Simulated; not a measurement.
# Zr3SnSe: one candidate of a structure search, part 3 of 4

Aim: relax a trial structure of Zr3SnSe and see where it ends.

DFT PBE, scalar-relativistic, plane waves, PAW. The steps go on from the part before.

### 7 Coarse relaxation (after the kick)

File input.yaml:

```yaml
crystal:
  lattice:
    - [5.047411896, 0.0, 0.0]
    - [0.1439074442, 5.1466986898, 0.0]
    - [0.3175617517, 0.922505943, 9.2722702068]
  atoms:
    - { symbol: Zr, position: [0.5193058183, 0.4256367581, 0.9942006666] }
    - { symbol: Zr, position: [0.2468721437, 0.5237875429, 0.4993446525] }
    - { symbol: Zr, position: [0.4606279087, 0.002744215, 0.7198731085] }
    - { symbol: Zr, position: [0.5130154087, 0.0462946948, 0.3276065109] }
    - { symbol: Zr, position: [0.0639231096, 0.4994361745, 0.822410889] }
    - { symbol: Zr, position: [0.0318188066, 0.4329393031, 0.1772734607] }
    - { symbol: Sn, position: [0.0567660855, 0.9720390344, 0.9934519781] }
    - { symbol: Sn, position: [0.9907712486, 0.032054091, 0.5073177752] }
    - { symbol: Se, position: [0.589343176, 0.4989384846, 0.7008957161] }
    - { symbol: Se, position: [0.5275562946, 0.5661297015, 0.2576252424] }
basis:
  ecutwfc: 420
kpoints:
  mp_grid: { grid: [4, 4, 2] }
hamiltonian:
  xc: pbe
scf:
  occupations: { method: gaussian, width: 0.1 }
  lower_state_search: "off"
output:
  forces: true
  stress: true
  eigenvalues: true
relax:
  adjacent_minimum: "off"
  f_tol: 0.04
  max_steps: 70
  cell: { stress_tol: 0.4 }
```

On the command line:

```bash
$ dft run input.yaml --threads 1 --pin off --max-ram 2560MiB --backend cpu --events-out ev --progress --plain --runs-dir out
```

The log of the run:

```text
Warning: RAYON_NUM_THREADS=1 ignored (pool sized by the plan → 1); use --threads N
[... 10 set-up lines as earlier in the session ...]
Crystal: 10 atoms, lattice volume = 240.870 Å³
Basis set: ecut = 420 eV, 4717 PW (Γ), exchange–correlation on 72×72×128 points (8 copies of the dense FFT grid, shifted against one another)
Bands: 80, of which v1, the nominal top of the filled ones, is band 66 counted from 1 (65 counted from 0)
Symmetry: 1 space group operations
Space group: P1 (ITA 1), of the structure as read, at distance tolerance 6.2e-5 Å
k-points: 20 of 32 (time reversal used)
[... 10 set-up lines as earlier in the session ...]
SCF iter   1: F=—  HF=-48093.679785 eV  |F-HF|=—  |Δ(HF+E_count)|=         —  Δρ=5.39e-3  dr2=1.59e-1  ethr=1.77e-3  ⟨swp⟩=6.1  Hψ=5822  notcnv=0
preconditioner: auto → Kerker (q_TF=auto, 2.468 Å⁻¹)  [metal: Δε(μ)=0.012 eV  Ē_g=5.576 eV  σ=0.100 eV  W_gap=0.07  n_scr=54 (ndim 8)  ℏωp=15.9 eV  f_vac=0.000  D(μ)=8.95/eV (n_scr^D=64)]
SCF iter   2: F=—  HF=-48093.671211 eV  |F-HF|=—  |Δ(HF+E_count)|=   8.57e-3  Δρ=3.10e-3  dr2=4.81e-2  ethr=1.21e-4  ⟨swp⟩=1.0  Hψ=1840  notcnv=0
SCF iter   3: F=—  HF=-48093.667388 eV  |F-HF|=—  |Δ(HF+E_count)|=   3.82e-3  Δρ=5.84e-4  dr2=1.44e-3  ethr=3.65e-5  ⟨swp⟩=2.0  Hψ=1644  notcnv=0
SCF iter   4: F=—  HF=-48093.667304 eV  |F-HF|=—  |Δ(HF+E_count)|=   8.33e-5  Δρ=1.53e-4  dr2=1.28e-4  ethr=1.09e-6  ⟨swp⟩=2.0  Hψ=1879  notcnv=0
SCF iter   5: F=—  HF=-48093.667297 eV  |F-HF|=—  |Δ(HF+E_count)|=   7.54e-6  Δρ=6.05e-5  dr2=1.78e-5  ethr=9.69e-8  ⟨swp⟩=2.2  Hψ=2667  notcnv=0
SCF iter   6: F=—  HF=-48093.667504 eV  |F-HF|=—  |Δ(HF+E_count)|=   2.07e-4  Δρ=2.31e-5  dr2=2.67e-6  ethr=1.35e-8  ⟨swp⟩=2.0  Hψ=2733  notcnv=0
SCF iter   7: F=—  HF=-48093.667503 eV  |F-HF|=—  |Δ(HF+E_count)|=   9.52e-7  Δρ=9.42e-6  dr2=5.35e-7  ethr=2.02e-9  ⟨swp⟩=2.0  Hψ=2756  notcnv=0
SCF iter   8: F=-48093.667503 eV  HF=-48093.667503 eV  |F-HF|=4.44e-8  |Δ(HF+E_count)|=   6.81e-8  Δρ=3.87e-6  dr2=8.73e-8  ethr=7.58e-11  ⟨swp⟩=8.8  Hψ=8093  notcnv=0
SCF 1 converged in 8 iterations: F = -48093.667503 eV  dr2 = 8.73e-8
relax step   1: F+E_penalty+E_count = -48093.66750303 eV  Δ(F+E_penalty+E_count) = +0.000e0 eV  max|allowed force component| = 4.358e-1 eV/Å  Δτ_max = 0.0000 Å  P = +0.044 GPa  Ω = 240.870 Å³  (8 SCF iters, dr2 threshold 1.00e-7 eV, accepted)
Crystal: 10 atoms, lattice volume = 236.652 Å³
Basis set: ecut = 420 eV, 4633 PW (Γ), exchange–correlation on 72×72×128 points (8 copies of the dense FFT grid, shifted against one another)
[... 2 set-up lines as earlier in the session ...]
iter 1 solved again at ethr=8.61e-4 eV; its pass at ethr=3.10e-3 eV (dr2=1.14e0 eV) is discarded
SCF iter   1: F=—  HF=-48093.960501 eV  |F-HF|=—  |Δ(HF+E_count)|=         —  Δρ=1.57e-2  dr2=1.14e0  ethr=8.61e-4  ⟨swp⟩=1.0  Hψ=9039  notcnv=0
preconditioner: auto → Kerker (q_TF=auto, 2.475 Å⁻¹)  [metal: Δε(μ)=0.014 eV  Ē_g=5.575 eV  σ=0.100 eV  W_gap=0.08  n_scr=56 (ndim 8)  ℏωp=16.0 eV  f_vac=0.000  D(μ)=7.98/eV (n_scr^D=56)]
SCF iter   2: F=—  HF=-48093.782303 eV  |F-HF|=—  |Δ(HF+E_count)|=   1.78e-1  Δρ=8.46e-3  dr2=3.57e-1  ethr=8.61e-4  ⟨swp⟩=2.0  Hψ=1843  notcnv=0
SCF iter   3: F=—  HF=-48093.698676 eV  |F-HF|=—  |Δ(HF+E_count)|=   8.36e-2  Δρ=1.26e-3  dr2=8.78e-3  ethr=2.71e-4  ⟨swp⟩=2.1  Hψ=2317  notcnv=0
SCF iter   4: F=—  HF=-48093.697459 eV  |F-HF|=—  |Δ(HF+E_count)|=   1.22e-3  Δρ=4.16e-4  dr2=8.41e-4  ethr=6.65e-6  ⟨swp⟩=2.0  Hψ=2883  notcnv=0
SCF iter   5: F=—  HF=-48093.696980 eV  |F-HF|=—  |Δ(HF+E_count)|=   4.79e-4  Δρ=2.17e-4  dr2=2.62e-4  ethr=6.37e-7  ⟨swp⟩=2.0  Hψ=2858  notcnv=0
SCF iter   6: F=—  HF=-48093.696955 eV  |F-HF|=—  |Δ(HF+E_count)|=   2.49e-5  Δρ=7.74e-5  dr2=3.91e-5  ethr=1.98e-7  ⟨swp⟩=2.0  Hψ=2003  notcnv=0
SCF iter   7: F=—  HF=-48093.696953 eV  |F-HF|=—  |Δ(HF+E_count)|=   1.66e-6  Δρ=2.26e-5  dr2=3.30e-6  ethr=2.96e-8  ⟨swp⟩=2.0  Hψ=1990  notcnv=0
SCF iter   8: F=-48093.696953 eV  HF=-48093.696953 eV  |F-HF|=2.89e-7  |Δ(HF+E_count)|=   2.14e-7  Δρ=9.94e-6  dr2=5.01e-7  ethr=7.58e-10  ⟨swp⟩=7.2  Hψ=7014  notcnv=0
SCF 2 converged in 8 iterations: F = -48093.696953 eV  dr2 = 5.01e-7
relax step   2: F+E_penalty+E_count = -48093.69695288 eV  Δ(F+E_penalty+E_count) = -2.945e-2 eV  max|allowed force component| = 8.827e-1 eV/Å  Δτ_max = 0.1796 Å  P = +0.402 GPa  Ω = 236.652 Å³  energy of the carried Pulay correction = +6.045e-4 eV  (8 SCF iters, dr2 threshold 1.00e-6 eV, accepted)
Crystal: 10 atoms, lattice volume = 237.916 Å³
Basis set: ecut = 420 eV, 4657 PW (Γ), exchange–correlation on 72×72×128 points (8 copies of the dense FFT grid, shifted against one another)
iter 1 solved again at ethr=1.38e-3 eV; its pass at ethr=3.10e-3 eV (dr2=1.82e0 eV) is discarded
SCF iter   1: F=—  HF=-48094.047874 eV  |F-HF|=—  |Δ(HF+E_count)|=         —  Δρ=1.21e-2  dr2=1.82e0  ethr=1.38e-3  ⟨swp⟩=1.0  Hψ=7638  notcnv=0
preconditioner: auto → Kerker (q_TF=auto, 2.473 Å⁻¹)  [metal: Δε(μ)=0.036 eV  Ē_g=5.598 eV  σ=0.100 eV  W_gap=0.20  n_scr=56 (ndim 8)  ℏωp=16.0 eV  f_vac=0.000  D(μ)=9.32/eV (n_scr^D=72)]
SCF iter   2: F=—  HF=-48093.908971 eV  |F-HF|=—  |Δ(HF+E_count)|=   1.39e-1  Δρ=6.24e-3  dr2=5.41e-1  ethr=1.38e-3  ⟨swp⟩=1.6  Hψ=1659  notcnv=0
SCF iter   3: F=—  HF=-48093.847637 eV  |F-HF|=—  |Δ(HF+E_count)|=   6.13e-2  Δρ=1.10e-3  dr2=1.14e-2  ethr=4.10e-4  ⟨swp⟩=2.0  Hψ=2247  notcnv=0
SCF iter   4: F=—  HF=-48093.846013 eV  |F-HF|=—  |Δ(HF+E_count)|=   1.62e-3  Δρ=3.47e-4  dr2=1.26e-3  ethr=8.67e-6  ⟨swp⟩=2.0  Hψ=2985  notcnv=0  defer=1
SCF iter   5: F=—  HF=-48093.845498 eV  |F-HF|=—  |Δ(HF+E_count)|=   5.15e-4  Δρ=1.78e-4  dr2=3.16e-4  ethr=9.57e-7  ⟨swp⟩=2.0  Hψ=2819  notcnv=0  defer=1
SCF iter   6: F=—  HF=-48093.845693 eV  |F-HF|=—  |Δ(HF+E_count)|=   1.95e-4  Δρ=7.88e-5  dr2=3.42e-5  ethr=2.40e-7  ⟨swp⟩=2.0  Hψ=2750  notcnv=0  defer=1
SCF iter   7: F=—  HF=-48093.845692 eV  |F-HF|=—  |Δ(HF+E_count)|=   1.98e-6  Δρ=2.23e-5  dr2=3.54e-6  ethr=2.59e-8  ⟨swp⟩=2.0  Hψ=1937  notcnv=0  defer=1
SCF iter   8: F=-48093.845691 eV  HF=-48093.845692 eV  |F-HF|=1.57e-7  |Δ(HF+E_count)|=   8.87e-8  Δρ=9.73e-6  dr2=3.96e-7  ethr=7.58e-10  ⟨swp⟩=9.2  Hψ=7491  notcnv=0
SCF 3 converged in 8 iterations: F = -48093.845691 eV  dr2 = 3.96e-7
relax step   3: F+E_penalty+E_count = -48093.84569145 eV  Δ(F+E_penalty+E_count) = -1.487e-1 eV  max|allowed force component| = 2.564e-1 eV/Å  Δτ_max = 0.1163 Å  P = -0.327 GPa  Ω = 237.916 Å³  energy of the carried Pulay correction = +4.223e-4 eV  (8 SCF iters, dr2 threshold 1.00e-6 eV, accepted)
[... from here on, the SCF cycles and remarks between the steps are left out ...]
relax step   4: F+E_penalty+E_count = -48093.96962330 eV  Δ(F+E_penalty+E_count) = -1.239e-1 eV  max|allowed force component| = 2.971e-1 eV/Å  Δτ_max = 0.1927 Å  P = -0.503 GPa  Ω = 235.858 Å³  energy of the carried Pulay correction = +7.194e-4 eV  (8 SCF iters, dr2 threshold 1.00e-6 eV, accepted)
relax step   5: F+E_penalty+E_count = -48094.06145012 eV  Δ(F+E_penalty+E_count) = -9.183e-2 eV  max|allowed force component| = 2.184e-1 eV/Å  Δτ_max = 0.1951 Å  P = -0.442 GPa  Ω = 232.749 Å³  energy of the carried Pulay correction = +1.173e-3 eV  (8 SCF iters, dr2 threshold 1.00e-6 eV, accepted)
relax step   6: F+E_penalty+E_count = -48094.14476289 eV  Δ(F+E_penalty+E_count) = -8.331e-2 eV  max|allowed force component| = 2.007e-1 eV/Å  Δτ_max = 0.2000 Å  P = +0.225 GPa  Ω = 230.537 Å³  energy of the carried Pulay correction = +1.500e-3 eV  (8 SCF iters, dr2 threshold 1.00e-6 eV, accepted)
relax step   7: F+E_penalty+E_count = -48094.17798071 eV  Δ(F+E_penalty+E_count) = -3.322e-2 eV  max|allowed force component| = 1.296e-1 eV/Å  Δτ_max = 0.0679 Å  P = +0.354 GPa  Ω = 231.014 Å³  energy of the carried Pulay correction = +1.429e-3 eV  (8 SCF iters, dr2 threshold 1.00e-6 eV, accepted)
relax step   8: F+E_penalty+E_count = -48094.18672667 eV  Δ(F+E_penalty+E_count) = -8.746e-3 eV  max|allowed force component| = 2.425e-1 eV/Å  Δτ_max = 0.2000 Å  P = +0.248 GPa  Ω = 232.932 Å³  energy of the carried Pulay correction = +1.147e-3 eV  (8 SCF iters, dr2 threshold 1.00e-6 eV, accepted)
relax step   9: F+E_penalty+E_count = -48094.21073785 eV  Δ(F+E_penalty+E_count) = -2.401e-2 eV  max|allowed force component| = 1.869e-1 eV/Å  Δτ_max = 0.2000 Å  P = -0.101 GPa  Ω = 233.006 Å³  energy of the carried Pulay correction = +1.136e-3 eV  (8 SCF iters, dr2 threshold 1.00e-6 eV, accepted)
relax step  10: F+E_penalty+E_count = -48094.22701926 eV  Δ(F+E_penalty+E_count) = -1.628e-2 eV  max|allowed force component| = 8.592e-2 eV/Å  Δτ_max = 0.0766 Å  P = -0.237 GPa  Ω = 233.266 Å³  energy of the carried Pulay correction = +1.097e-3 eV  (7 SCF iters, dr2 threshold 1.00e-6 eV, accepted)
relax step  11: F+E_penalty+E_count = -48094.23721811 eV  Δ(F+E_penalty+E_count) = -1.020e-2 eV  max|allowed force component| = 3.304e-2 eV/Å  Δτ_max = 0.0533 Å  P = -0.038 GPa  Ω = 232.914 Å³  energy of the carried Pulay correction = +1.149e-3 eV  (7 SCF iters, dr2 threshold 7.20e-7 eV, accepted)
Basis set: ecut = 420 eV, 4561 PW (Γ), exchange–correlation on 72×72×120 points (8 copies of the dense FFT grid, shifted against one another)
[... 1 set-up line as earlier in the session ...]
iter 1 solved again at ethr=5.59e-8 eV; its pass at ethr=3.10e-3 eV (dr2=7.38e-5 eV) is discarded
SCF iter   1: F=—  HF=-48094.235916 eV  |F-HF|=—  |Δ(HF+E_count)|=         —  Δρ=3.86e-4  dr2=9.73e-6  ethr=5.59e-8  ⟨swp⟩=4.0  Hψ=10979  notcnv=0
preconditioner: auto → Kerker (q_TF=auto, 2.482 Å⁻¹)  [metal: Δε(μ)=0.029 eV  Ē_g=5.640 eV  σ=0.100 eV  W_gap=0.16  n_scr=56 (ndim 8)  ℏωp=16.1 eV  f_vac=0.000  D(μ)=6.21/eV (n_scr^D=42)]
SCF iter   2: F=—  HF=-48094.237102 eV  |F-HF|=—  |Δ(HF+E_count)|=   1.19e-3  Δρ=1.96e-4  dr2=2.57e-6  ethr=7.37e-9  ⟨swp⟩=1.2  Hψ=1604  notcnv=0
SCF iter   3: F=—  HF=-48094.237481 eV  |F-HF|=—  |Δ(HF+E_count)|=   3.79e-4  Δρ=5.73e-6  dr2=2.73e-8  ethr=1.94e-9  ⟨swp⟩=2.4  Hψ=2329  notcnv=0
SCF iter   4: F=—  HF=-48094.237481 eV  |F-HF|=—  |Δ(HF+E_count)|=   1.77e-7  Δρ=2.01e-6  dr2=1.05e-8  ethr=2.07e-11  ⟨swp⟩=2.0  Hψ=2836  notcnv=0
iter 5 did not close the SCF: its close was put off for the readings that it lacked (scf_convergence_deferred on its scf_iter line)
SCF iter   5: F=-48094.237481 eV  HF=-48094.237481 eV  |F-HF|=1.96e-10  |Δ(HF+E_count)|=   8.30e-9  Δρ=6.71e-7  dr2=2.19e-9  ethr=7.92e-12  ⟨swp⟩=2.2  Hψ=2255  notcnv=0
SCF iter   6: F=-48094.237481 eV  HF=-48094.237481 eV  |F-HF|=7.28e-11  |Δ(HF+E_count)|=  2.84e-10  Δρ=1.89e-7  dr2=1.52e-10  ethr=1.66e-12  ⟨swp⟩=2.9  Hψ=4969  notcnv=0
SCF 12 converged in 6 iterations: F = -48094.237481 eV  dr2 = 1.52e-10
relax step  12: F+E_penalty+E_count = -48094.23748074 eV  Δ(F+E_penalty+E_count) = -2.626e-4 eV  max|allowed force component| = 3.281e-2 eV/Å  Δτ_max = 0.0000 Å  P = -0.039 GPa  Ω = 232.914 Å³  stress off target by 1.58e-1 GPa  SCF on the basis re-selected at this cell (its energy is not comparable with the rows above)  (6 SCF iters)
basis re-selected at this cell: Δ(F+E_penalty+E_count) = -2.626e-4 eV, ΔP = -0.001 GPa vs the last step (what re-selecting the basis moved, of the pressure what is left beyond the Pulay correction that the steps carried, after the strain that the cell walked since its last selection, with what the two solves' SCF thresholds leave and, on support functions, any second-order correction that the steps lacked; it is no measure of the basis error at this ecutwfc). The dense FFT grid was sized anew with the basis: this SCF ran on 36×36×60 points, the steps before it on 36×36×64, so part of this shift can come from that change (see relax.cell in the input reference). This SCF's stress stands 1.58e-1 GPa from its target on what of the cell is left free (relax.cell.stress_tol is 4.00e-1 GPa) and its largest allowed force component is 3.28e-2 eV/Å (relax.f_tol is 4.00e-2 eV/Å): within both
SCF converged after 6 iterations
Free energy (F): -48094.237481 eV
Harris-Foulkes:  -48094.237481 eV  (|F-HF|=7.28e-11)
Internal energy: -48094.206457 eV  (E = F + TS)
E sigma→0 (E₀):  -48094.221969 eV
Entropy (-TS):   -0.031024 eV (-3.102 meV/atom)
Fermi energy:    13.006764 eV
--- Per-component energies (eV) ---
  E_band       = -1414.687083
  E_kinetic    = 2617.993308
  E_local      = -10769.353452  (includes V_loc(G=0)·N_el)
  E_nonlocal   = -770.594126
  E_hartree    = 4905.101974
  E_xc         = -1945.435242
  E_vxc        = -1537.763790  (∫ρ·V_xc dr)
  E_paw        = -29826.185578  (= ΣΔE_a)
  E_vpaw       = -765.171626  (= ΣTr[D̂ρ^β])
  E_aug_tail   = -0.001035  (compensation charges beyond the density's cutoff)
  E_ewald      = -12305.732305
  E_smearing   = -0.031024  (= −TS)
  E_closure    = -0.000000  (closes the sum)
  Σ components = -48094.237481   (vs F -48094.237481, Δ=0.00e0)
--- Forces (eV/Å), atoms counted from 1 ---
  atom   1  Zr    -0.01173453     0.00188411    -0.00464146
  atom   2  Zr     0.02695994     0.00742512    -0.00529292
  atom   3  Zr     0.00129074    -0.02253638    -0.02630923
  atom   4  Zr     0.00269262    -0.01654577     0.03067922
  atom   5  Zr     0.00468550     0.01536731    -0.01938084
  atom   6  Zr     0.00498833     0.01721082     0.02037295
  atom   7  Sn     0.00939607     0.01002093    -0.00024558
  atom   8  Sn    -0.03280685    -0.02432922    -0.00017971
  atom   9  Se    -0.00323596     0.00893363     0.02940929
  atom  10  Se    -0.00223233     0.00257040    -0.02440960
  max |Σ_I F_I| component: 3.52e-6 eV/Å
--- Stress (GPa, compression-positive) ---
       -0.100169      -0.102148      -0.012189
       -0.102148       0.028912      -0.008871
       -0.012189      -0.008871      -0.045233
  P = ⅓ Tr σ = -0.0388 GPa (-0.388 kbar)
--- Band table (eV; the first three rows and the last of 20) ---
  k-point 0: bands = ["-36.3330", "-36.3294", "-35.8535", "-35.7723", "-35.7640", "-35.7286", "-35.7255", "-35.7193", "-35.7133", "-35.7107", "-35.7050", "-35.6922", "-35.6899", "-35.6879", "-35.6828", "-35.6165", "-14.4604", "-14.4429", "-14.3982", "-14.3953", "-14.3798", "-14.3250", "-14.2616", "-14.1494", "-14.0707", "-13.9606", "-13.9378", "-13.9187", "-13.8263", "-13.7767", "-13.7750", "-13.7603", "-13.3791", "-13.3322", "-7.9437", "-7.9284", "-7.9258", "-7.8957", "-7.8865", "-7.7968", "-7.7546", "-7.7506", "-7.7287", "-7.7168", "-1.5997", "-1.1482", "5.1018", "5.5639", "7.4302", "7.9113", "8.1258", "8.5336", "8.8051", "9.3886", "9.6869", "10.6186", "10.8501", "11.2531", "11.6040", "11.6697", "11.7125", "12.1650", "12.2126", "12.2841", "12.4728", "12.7470", "12.8272", "13.4355", "13.6647", "13.8788", "14.2947", "14.4981", "14.5138", "14.6046", "14.9665", "14.9945", "15.2792", "15.3738", "15.3951", "15.7342"]
  k-point 1: bands = ["-36.3329", "-36.3295", "-35.8390", "-35.8114", "-35.7386", "-35.7321", "-35.7240", "-35.7209", "-35.7115", "-35.7103", "-35.6977", "-35.6963", "-35.6896", "-35.6886", "-35.6830", "-35.6186", "-14.4563", "-14.4475", "-14.4098", "-14.3881", "-14.3735", "-14.3391", "-14.2476", "-14.2124", "-14.0947", "-13.9533", "-13.9201", "-13.8755", "-13.8145", "-13.7916", "-13.7813", "-13.5839", "-13.5332", "-13.3286", "-7.9437", "-7.9284", "-7.9258", "-7.8957", "-7.8864", "-7.7969", "-7.7546", "-7.7506", "-7.7287", "-7.7167", "-1.4830", "-1.2830", "5.3249", "5.3746", "7.7798", "7.9191", "8.1491", "8.4292", "8.4939", "9.0478", "10.4680", "10.5641", "10.8407", "11.2425", "11.4640", "11.5845", "11.6734", "11.8772", "12.1034", "12.2499", "12.3711", "12.7163", "12.7886", "13.1933", "13.3157", "13.7605", "14.4013", "14.4881", "14.5288", "14.9057", "15.1545", "15.2547", "15.2924", "15.4770", "15.8135", "16.2365"]
  k-point 2: bands = ["-36.3314", "-36.3280", "-35.8535", "-35.7721", "-35.7640", "-35.7286", "-35.7258", "-35.7198", "-35.7130", "-35.7106", "-35.7054", "-35.6930", "-35.6907", "-35.6884", "-35.6832", "-35.6165", "-14.4684", "-14.4639", "-14.3931", "-14.3917", "-14.3835", "-14.3204", "-14.2609", "-14.1487", "-14.0697", "-13.9554", "-13.9395", "-13.9271", "-13.8276", "-13.7751", "-13.7692", "-13.7580", "-13.3815", "-13.3323", "-7.9427", "-7.9276", "-7.9264", "-7.8995", "-7.8867", "-7.7914", "-7.7545", "-7.7496", "-7.7378", "-7.7172", "-1.4802", "-1.0320", "5.2157", "5.7373", "7.0923", "7.8235", "7.9169", "8.1064", "8.6053", "9.3389", "9.8928", "10.2416", "10.8103", "11.0742", "11.5552", "11.6482", "11.8499", "12.1469", "12.2766", "12.4871", "12.6569", "13.1201", "13.1397", "13.5722", "13.5799", "13.8187", "13.9731", "14.2549", "14.4971", "14.5191", "14.7822", "15.0610", "15.4655", "15.5267", "15.7890", "15.9248"]
  k-point 19: bands = ["-36.3296", "-36.3264", "-35.8242", "-35.7765", "-35.7610", "-35.7276", "-35.7243", "-35.7209", "-35.7132", "-35.7120", "-35.7084", "-35.6978", "-35.6895", "-35.6888", "-35.6629", "-35.6614", "-14.5164", "-14.4989", "-14.4153", "-14.4024", "-14.3775", "-14.3377", "-14.2850", "-14.1753", "-14.0657", "-13.9683", "-13.8737", "-13.8700", "-13.8385", "-13.8079", "-13.7247", "-13.6422", "-13.4770", "-13.3307", "-7.9397", "-7.9286", "-7.9277", "-7.9033", "-7.8875", "-7.7806", "-7.7588", "-7.7509", "-7.7494", "-7.7173", "-1.0451", "-0.9400", "5.8019", "5.8958", "7.1367", "7.3685", "7.5630", "7.9473", "8.1647", "8.5082", "10.3438", "10.5029", "10.7753", "10.8005", "10.9797", "11.4300", "11.6567", "11.9940", "12.5437", "12.5683", "12.7218", "13.1992", "13.2691", "13.5307", "13.6924", "13.7760", "14.2186", "14.4460", "14.6282", "14.6662", "14.6851", "14.7790", "15.1583", "15.2886", "15.4143", "15.5514"]
--- Relaxed structure (11 steps of the walk, 11 accepted, 1 SCFs on fresh bases) ---
  F+E_penalty+E_count = -48094.23748074 eV   max|allowed force component| = 3.281e-2 eV/Å   (the final SCF, on the basis selected at the relaxed cell)
  cell:  # Å, volume = 232.9144 Å³
    - [4.963233071251314, -0.29891533640219975, -0.06050681537180631]
    - [-0.16328783958027798, 5.240214098449909, -0.26191533091636743]
    - [0.14648027299349942, 0.45323138100055427, 8.947089130018275]
  atoms:
    - { symbol: Zr, position: [0.5488181399717083, 0.4696579414282, 1.000023261087048] }
    - { symbol: Zr, position: [0.17982348981317806, 0.560258803920616, 0.5003228757519331] }
    - { symbol: Zr, position: [0.4528705736630133, 0.010211693552018335, 0.7099427956617471] }
    - { symbol: Zr, position: [0.4533260576918438, 0.01000226982871594, 0.2896725289780764] }
    - { symbol: Zr, position: [0.05945891353227574, 0.4529773042883909, 0.8171332448881361] }
    - { symbol: Zr, position: [0.059437713598863344, 0.45296258655752053, 0.18320026971348327] }
    - { symbol: Sn, position: [0.11142578010256707, 0.9536086734871249, 1.0000879222814913] }
    - { symbol: Sn, position: [0.963426441162922, 0.045387942936931505, 0.4997169257462836] }
    - { symbol: Se, position: [0.5860317549986632, 0.5225815848480762, 0.6916106278481298] }
    - { symbol: Se, position: [0.5853811357649651, 0.522351199052407, 0.3082895480436723] }
```

It took 9.6 min on 1 thread of Intel Xeon at 2.70GHz, shared host; peak memory 0.67 GiB.

Relaxation path:

```csv
step,energy from step 1 (eV/cell),largest force component (eV/Å),pressure (GPa),volume (Å³)
1,0.0000,0.4358,0.04,240.87
2,-0.0295,0.8827,0.40,236.65
3,-0.1782,0.2564,-0.33,237.92
4,-0.3021,0.2971,-0.50,235.86
5,-0.3939,0.2184,-0.44,232.75
6,-0.4773,0.2007,0.23,230.54
7,-0.5105,0.1296,0.35,231.01
8,-0.5192,0.2425,0.25,232.93
9,-0.5432,0.1869,-0.10,233.01
10,-0.5595,0.0859,-0.24,233.27
11,-0.5697,0.0330,-0.04,232.91
12,-0.5700,0.0328,-0.04,232.91
```

Step 1 is the start. Step 12 repeats the geometry before it on a plane-wave basis chosen anew for that cell, so its energy need not be comparable with the rows above.

|  | before | after | change |
| --- | --- | --- | --- |
| a (Å) | 5.047 | 4.973 | -1.5 % |
| b (Å) | 5.149 | 5.249 | +2.0 % |
| c (Å) | 9.323 | 8.960 | -3.9 % |
| α (°) | 84.27 | 89.99 | +6.8 % |
| β (°) | 88.05 | 89.94 | +2.1 % |
| γ (°) | 88.40 | 95.19 | +7.7 % |
| volume (Å³/atom) | 24.09 | 23.29 | -3.3 % |
| shortest distance (Å) | 2.588 | 2.664 | +2.9 % |
| space group (0.01 Å) | P1 | P1 | same |

(Continued in part 4 of 4.)
